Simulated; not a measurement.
# C3H3BN2 (SMILES CB(C#N)C#N): levels of theory compared

Wanted: a comparison of 6 runs (B3LYP/6-31G*, wB97M-V/def2-SVP, wB97X/def2-SVP, RPA@PBE/def2-SVP, RPA@PBE0/def2-SVP, CCSD/def2-SVP) of C3H3BN2. 

Program for the calculation: unnamed code.

69 further runs of the same task are left out: 69 set aside as unsound or not needed.

### Step 1. Starting point

C3H3BN2 has 9 atoms, charge 0, and is taken as a singlet. SMILES: `CB(C#N)C#N`. The C1–H8 distance was set to 1.635 Å, away from the relaxed value. At this shape a bond of the SMILES string is far longer than usual.

Bond lengths: C1–B2 1.544 Å, B2–C3 1.532 Å, C3–N4 1.152 Å, B2–C5 1.532 Å, C5–N6 1.152 Å, C1–H7 1.102 Å, C1–H9 1.090 Å. Angles: C1–B2–C3 121.5°, C1–B2–C5 121.5°, C3–B2–C5 116.9°, B2–C3–N4 178.2°, B2–C5–N6 178.3°, B2–C1–H7 105.6°, B2–C1–H9 113.5°, H7–C1–H9 106.4°. A long bond or contact: C1–H8 1.635 Å.

### Step 2. A single-point energy at B3LYP/6-31G(d) (Cartesian functions) (run 1)

The input, molecule.yaml:

```yaml
crystal:
  periodic: [false, false, false]
  atoms:
    - {symbol: C, position_ang: [-0.649357, -0.110688, 0.880747]}
    - {symbol: B, position_ang: [-0.093857, 0.628612, -0.355453]}
    - {symbol: C, position_ang: [0.572643, -0.128788, -1.508553]}
    - {symbol: N, position_ang: [1.072043, -0.728288, -2.356753]}
    - {symbol: C, position_ang: [-0.233157, 2.146512, -0.510953]}
    - {symbol: N, position_ang: [-0.350157, 3.289912, -0.595053]}
    - {symbol: H, position_ang: [-1.689257, -0.373488, 0.625747]}
    - {symbol: H, position_ang: [0.116700, -1.521300, 1.194100]}
    - {symbol: H, position_ang: [-0.700057, 0.513012, 1.773547]}
basis:
  gaussian: {orbitals: "6-31G*"}
hamiltonian: {xc: {name: B3LYP}}
accuracy: high
output: {orbitals: {seedname: orbitals}}
```

Started as:

```bash
$ dft run molecule.yaml --threads 1 --pin off --max-ram 3480MiB --events-out events.jsonl --progress --plain --runs-dir runs
```

The program printed:

```text
Warning: RAYON_NUM_THREADS=1 ignored (pool sized by the plan → 1); use --threads N
Functional definition: B3LYP
  name "B3LYP"
  parameter a0 = 0.2
  parameter ax = 0.72
  parameter ac = 0.81
  exchange = (1 - a0 - ax)*slater_x + ax*b88_x + a0*exact_x
  correlation = (1 - ac)*vwn_rpa_c + ac*lyp_c
2104 factors; integrals over basis functions are off by at most 3.3e-9 eV
mean field evaluation 1: about -6804.7816 eV, gradient 6.2e1 eV
mean field evaluation 2: about -6785.4777 eV, gradient 1.1e2 eV
mean field evaluation 4: about -6813.2726 eV, gradient 7.0e0 eV
mean field evaluation 8: about -6813.5178 eV, gradient 6.4e-1 eV
mean field evaluation 16: about -6813.5190 eV, gradient 6.2e-5 eV
mean field -6813.51895515 eV, -250.3922032326 hartree, gradient 9.3e-8 eV, S^2 0.000000; 0 other end points of the search recorded, 0 dependent functions left out
reference -6813.51899017 eV, -250.3922045198 hartree; 20, 20 occupied and 76, 76 virtual orbitals, 2104 factors
Total energy: -6813.51899017 eV, -250.3922045198 hartree
```

Wall time 3.6 s (1 thread of AMD EPYC 9R45 (Zen 5), shared host); peak memory 0.32 GiB.

### Step 3. A single-point energy at wB97M-V/def2-SVP (run 2)

The input, job.yaml:

```yaml
crystal:
  periodic: [false, false, false]
  atoms:
    - symbol: C
      position_ang: [-0.649357, -0.110688, 0.880747]
    - symbol: B
      position_ang: [-0.093857, 0.628612, -0.355453]
    - symbol: C
      position_ang: [0.572643, -0.128788, -1.508553]
    - symbol: "N"
      position_ang: [1.072043, -0.728288, -2.356753]
    - symbol: C
      position_ang: [-0.233157, 2.146512, -0.510953]
    - symbol: "N"
      position_ang: [-0.350157, 3.289912, -0.595053]
    - symbol: H
      position_ang: [-1.689257, -0.373488, 0.625747]
    - symbol: H
      position_ang: [0.116700, -1.521300, 1.194100]
    - symbol: H
      position_ang: [-0.700057, 0.513012, 1.773547]
basis:
  gaussian:
    orbitals: def2-SVP
hamiltonian:
  xc: {name: wB97M-V}
accuracy: high
output: {orbitals: {seedname: orbitals}}
```

Started as:

```bash
$ dft run job.yaml --threads 1 --pin off --max-ram 3480MiB --events-out events.jsonl --progress --plain --runs-dir runs
```

The program printed (excerpt; [...] marks lines left out):

```text
Warning: RAYON_NUM_THREADS=1 ignored (pool sized by the plan → 1); use --threads N
Functional definition: wB97M-V
  name "wB97M-V"
[...]
  gx(w, u) = 1 - cx + cx01*u + cx10*w
  gss(w, u) = css00 + css04*u^4 + css10*w + css20*w^2 + css43*w^4*u^3
  gos(w, u) = cos00 + cos10*w + (cos20 + cos21*u)*w^2 + (cos60 + cos61*u)*w^6
[...]
      + integral(e_c_pw_mod_opposite_spin*gos(b97_w_opposite, b97_u_opposite)) + vv10(b, c)
2319 factors; integrals over basis functions are off by at most 3.5e-9 eV
401 factors; integrals over basis functions are off by at most 1.9e-9 eV
[...]
mean field -6805.77608689 eV, -250.1076580723 hartree, gradient 7.8e-8 eV, S^2 0.000000; 0 other end points of the search recorded, 0 dependent functions left out
reference -6805.77609071 eV, -250.1076582129 hartree; 20, 20 occupied and 79, 79 virtual orbitals, 2319 factors
Total energy: -6805.77609071 eV, -250.1076582129 hartree
```

Wall time 30 s (1 thread of AMD EPYC 9R45 (Zen 5), shared host); peak memory 0.63 GiB.

Runs 3 to 5 aren't shown in full; the table further down has their settings and results.

### Step 4. The energy at CCSD/def2-SVP (run 6)

The input, input.yaml:

```yaml
crystal:
  periodic: [false, false, false]
  atoms:
    - symbol: C
      position_ang: [-0.649357, -0.110688, 0.880747]
    - symbol: B
      position_ang: [-0.093857, 0.628612, -0.355453]
    - symbol: C
      position_ang: [0.572643, -0.128788, -1.508553]
    - symbol: N
      position_ang: [1.072043, -0.728288, -2.356753]
    - symbol: C
      position_ang: [-0.233157, 2.146512, -0.510953]
    - symbol: N
      position_ang: [-0.350157, 3.289912, -0.595053]
    - symbol: H
      position_ang: [-1.689257, -0.373488, 0.625747]
    - symbol: H
      position_ang: [0.116700, -1.521300, 1.194100]
    - symbol: H
      position_ang: [-0.700057, 0.513012, 1.773547]
basis:
  gaussian: {orbitals: def2-SVP}
correlation: {method: ccsd, frozen_orbitals: {B: 1, C: 1, H: 0, "N": 1}}
total_charge: 0
scf: {omitted_lower_state_checks: [cluster_reference, increment]}
accuracy: high
```

Started as:

```bash
$ dft run input.yaml --threads 1 --pin off --max-ram 3480MiB --events-out events.jsonl --progress --plain --runs-dir runs
```

The program printed (excerpt; [...] marks lines left out):

```text
Warning: RAYON_NUM_THREADS=1 ignored (pool sized by the plan → 1); use --threads N
Functional definition: HF
  name "HF"
[...]
2319 factors; integrals over basis functions are off by at most 3.5e-9 eV
[...]
mean field -6766.47843336 eV, -248.6634959420 hartree, gradient 6.1e-8 eV, S^2 0.000000; 0 other end points of the search recorded, 0 dependent functions left out
6 core orbitals not correlated: weight in the atoms' cores, before any rotation towards them, 1.000 or more for the frozen orbitals, at most 0.000 for the correlated occupied ones
reference -6766.47843336 eV, -248.6634959420 hartree; 14, 14 occupied and 79, 79 virtual orbitals, 2319 factors
second order -21.04317359 eV of doubles, -0.00000000 eV of singles
cycle   1  -20.92981038 eV  change    1.1e-1 eV  update   1.3e-1
[...]
cycle  24  -21.91440727 eV  change    1.9e-9 eV  update   1.1e-9
Total energy: -6788.39284063 eV, -249.4688355552 hartree
Checks for a lower state left out: cluster_reference, increment
```

It took 18 s on 1 thread of AMD EPYC 9R45 (Zen 5), shared host; peak memory 0.76 GiB.

### Step 5. All runs side by side

| run | level | Cartesian functions | frozen core orbitals | energy (Eh) | wall time |
| --- | --- | --- | --- | --- | --- |
| 1 | B3LYP/6-31G* (Cartesian functions) | yes | – | -250.392205 | 3.6 s |
| 2 | wB97M-V/def2-SVP | no | – | -250.107658 | 30 s |
| 3 | wB97X/def2-SVP | no | – | -250.123092 | 13 s |
| 4 | RPA@PBE/def2-SVP | no | 6 | -249.821956 | 5.7 s |
| 5 | RPA@PBE0/def2-SVP | no | 6 | -249.721758 | 6.6 s |
| 6 | CCSD/def2-SVP | no | 6 | -249.468836 | 18 s |

### Step 6. Summary of results

```
                                          quantity          value
                               run 6: total energy  -249.46884 Eh
run 6: correlation energy (6 core orbitals frozen)     -805.3 mEh
                              run 6: T1 diagnostic          0.015
```

In words: Over runs 1, 2, 3 the HOMO–LUMO gap runs from 5.74 eV (B3LYP/6-31G*) to 10.79 eV (wB97X/def2-SVP). The two ends differ in method and basis. Totals of different functionals can't be ranked against each other. All runs together took 77 s, the longest 30 s.
